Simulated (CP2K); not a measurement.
**HBr (hydrogen bromide) at B3LYP/DZVP-MOLOPT-PBE-GTH (core potential, admm exchange DEFAULT, admm type ADMMS, dipole form LENGTH, ngrids 4)**

Aim: the energy change on altering one bond length of HBr (hydrogen bromide) at B3LYP/DZVP-MOLOPT-PBE-GTH (core potential, admm exchange DEFAULT, admm type ADMMS, dipole form LENGTH, ngrids 4), from 2 runs. 

The calculation is run with CP2K 2026.2.

3 further runs of the same task are left out: 1 for a known fault of the program, 2 set aside as unsound or not needed.

## (1) The structure to begin with

HBr: 2 atoms, total charge 0, spin state singlet. As SMILES, `Br`. Geometry: relaxed at GFN2-xTB.

Bond lengths: Br1–H2 1.401 Å.

## (2) The excited states at B3LYP/DZVP-MOLOPT-PBE-GTH (core potential, admm exchange DEFAULT, admm type ADMMS, dipole form LENGTH, ngrids 4)

Input file job.inp:

```
&GLOBAL
 PROJECT_NAME job
 RUN_TYPE ENERGY
 PRINT_LEVEL MEDIUM
&END GLOBAL

&FORCE_EVAL
 METHOD QS
 &DFT
  BASIS_SET_FILE_NAME BASIS_MOLOPT_UZH
  BASIS_SET_FILE_NAME BASIS_ADMM_UZH
  POTENTIAL_FILE_NAME GTH_POTENTIALS
  &QS
   METHOD GAPW
   EPS_DEFAULT 1.0E-10
  &END QS
  &MGRID
   CUTOFF 250
   REL_CUTOFF 40
   NGRIDS 4
  &END MGRID
  &POISSON
   PERIODIC NONE
   POISSON_SOLVER WAVELET
  &END POISSON
  &SCF
   SCF_GUESS ATOMIC
   EPS_SCF 5.0E-07
   MAX_SCF 100
   &DIAGONALIZATION
    ALGORITHM STANDARD
   &END DIAGONALIZATION
   &MIXING
    METHOD DIRECT_P_MIXING
    ALPHA 0.4
   &END MIXING
  &END SCF
  &XC
   &XC_FUNCTIONAL
    &HYB_GGA_XC_B3LYP
    &END HYB_GGA_XC_B3LYP
   &END XC_FUNCTIONAL
   &HF
    FRACTION 0.2
    &SCREENING
     EPS_SCHWARZ 1.0E-09
    &END SCREENING
    &MEMORY
     MAX_MEMORY 1050
    &END MEMORY
   &END HF
  &END XC
  &AUXILIARY_DENSITY_MATRIX_METHOD
   ADMM_TYPE ADMMS
   EXCH_CORRECTION_FUNC DEFAULT
  &END AUXILIARY_DENSITY_MATRIX_METHOD
  &PRINT
   &MOMENTS
    PERIODIC F
    REFERENCE COM
    MAX_MOMENT 1
   &END MOMENTS
   &MO ON
    ENERGIES T
    OCCUPATION_NUMBERS T
    NDIGITS 6
    &EACH
     QS_SCF 0
    &END EACH
    ADD_LAST NUMERIC
   &END MO
   &HIRSHFELD OFF
   &END HIRSHFELD
  &END PRINT
 &END DFT
 &SUBSYS
  &CELL
   ABC 8.2 8.2 8.2
   PERIODIC NONE
  &END CELL
  &COORD
   UNIT bohr
   Br    -1.1241981     0.4061966    -0.5685052
   H      1.1241981    -0.4061966     0.5685052
  &END COORD
  &TOPOLOGY
   &CENTER_COORDINATES
   &END CENTER_COORDINATES
  &END TOPOLOGY
  &KIND Br
   BASIS_SET ORB DZVP-MOLOPT-PBE-GTH-q7
   BASIS_SET AUX_FIT admm-dzp-q7
   POTENTIAL GTH-PADE-q7
  &END KIND
  &KIND H
   BASIS_SET ORB DZVP-MOLOPT-PBE-GTH-q1
   BASIS_SET AUX_FIT admm-dzp-q1
   POTENTIAL GTH-PADE-q1
  &END KIND
 &END SUBSYS
 &PROPERTIES
  &TDDFPT
   NSTATES 4
   MAX_ITER 50
   CONVERGENCE [eV] 1.0E-04
   &DIPOLE_MOMENTS
    DIPOLE_FORM LENGTH
   &END DIPOLE_MOMENTS
  &END TDDFPT
 &END PROPERTIES
&END FORCE_EVAL
```

Run with:

```
$ OMP_NUM_THREADS=1 cp2k.psmp -i job.inp -o job.out
```

Standard output (excerpt; [...] marks lines left out):

```text
CP2K| version string:                                       CP2K version 2026.2
[...]
 GLOBAL| Method name                                                        CP2K
[...]
 GLOBAL| Run type                                                         ENERGY
[...]
 DFT| Spin restricted Kohn-Sham (RKS) calculation                            RKS
 DFT| Multiplicity                                                             1
[...]
 DFT| Charge                                                                   0
[...]
 FUNCTIONAL| HYB_GGA_XC_B3LYP:
[...]
 QS| Method:                                                                GAPW
[...]
 QS| Density cutoff [a.u.]:                                                125.0
[...]
 QS| Relative density cutoff [a.u.]:                                        20.0
[...]
                             - Atoms:                                          2
[...]
                             - Spherical basis functions:                     18
[...]
 Number of electrons:                                                          8
[...]
     1 P_Mix/Diag. 0.40E+00    0.7     0.47265495       -14.0069121679 -1.40E+01
[...]
    12 DIIS/Diag.  0.40E-06    0.5     0.00000026       -14.1176379284 -1.73E-11
  *** SCF run converged in    12 steps ***
[...]
  Overlap energy of the core charge distribution:               0.00000233727057
  Self energy of the core charge distribution:                -29.05576355270945
  Core Hamiltonian energy:                                      6.63947046485714
  Hartree energy:                                              11.12111575373178
  Exchange-correlation energy:                                 -2.40990134924187
  Hartree-Fock Exchange energy:                                -0.54075628211454
[...]
                     Mulliken Population Analysis
 #  Atom  Element  Kind  Atomic population                           Net charge
       1     Br       1          7.118841                             -0.118841
       2     H        2          0.881159                              0.118841
 # Total charge                              8.000000                  0.000000
[...]
  Dipole moment [Debye]
    X=  0.7420656E+00 Y= -0.2680171E+00 Z=  0.3752662E+00  Total=      0.8736814
[...]
 TDDFPT|                               1        18         4        14        18
[...]
 TDDFPT|      1       6.99661   3.2565E-05  1.9460E-02  1.4327E-02   1.00096E-04
 TDDFPT|      2       6.99974  -1.0249E-02 -1.2681E-02  1.7537E-02   9.83267E-05
 TDDFPT|      3      12.65575   1.3026E+00 -4.7245E-01  6.6166E-01   7.31044E-01
 TDDFPT|      4      14.69673  -1.0223E-02  1.5457E-01  1.2971E-01   1.46984E-02
[...]
 ENERGY| Total FORCE_EVAL ( QS ) energy [hartree]            -14.117637928446047
[...]
```

It took 15 s on 1 thread of AMD EPYC 9R45 (Zen 5), shared host; peak memory 0.58 GiB.

The roots found:

```
excited state  energy (eV)  strength
            1        6.997    0.0001
            2        7.000    0.0001
            3       12.656    0.7310
            4       14.697    0.0147
```

(Part 1 of 2 ends here.)
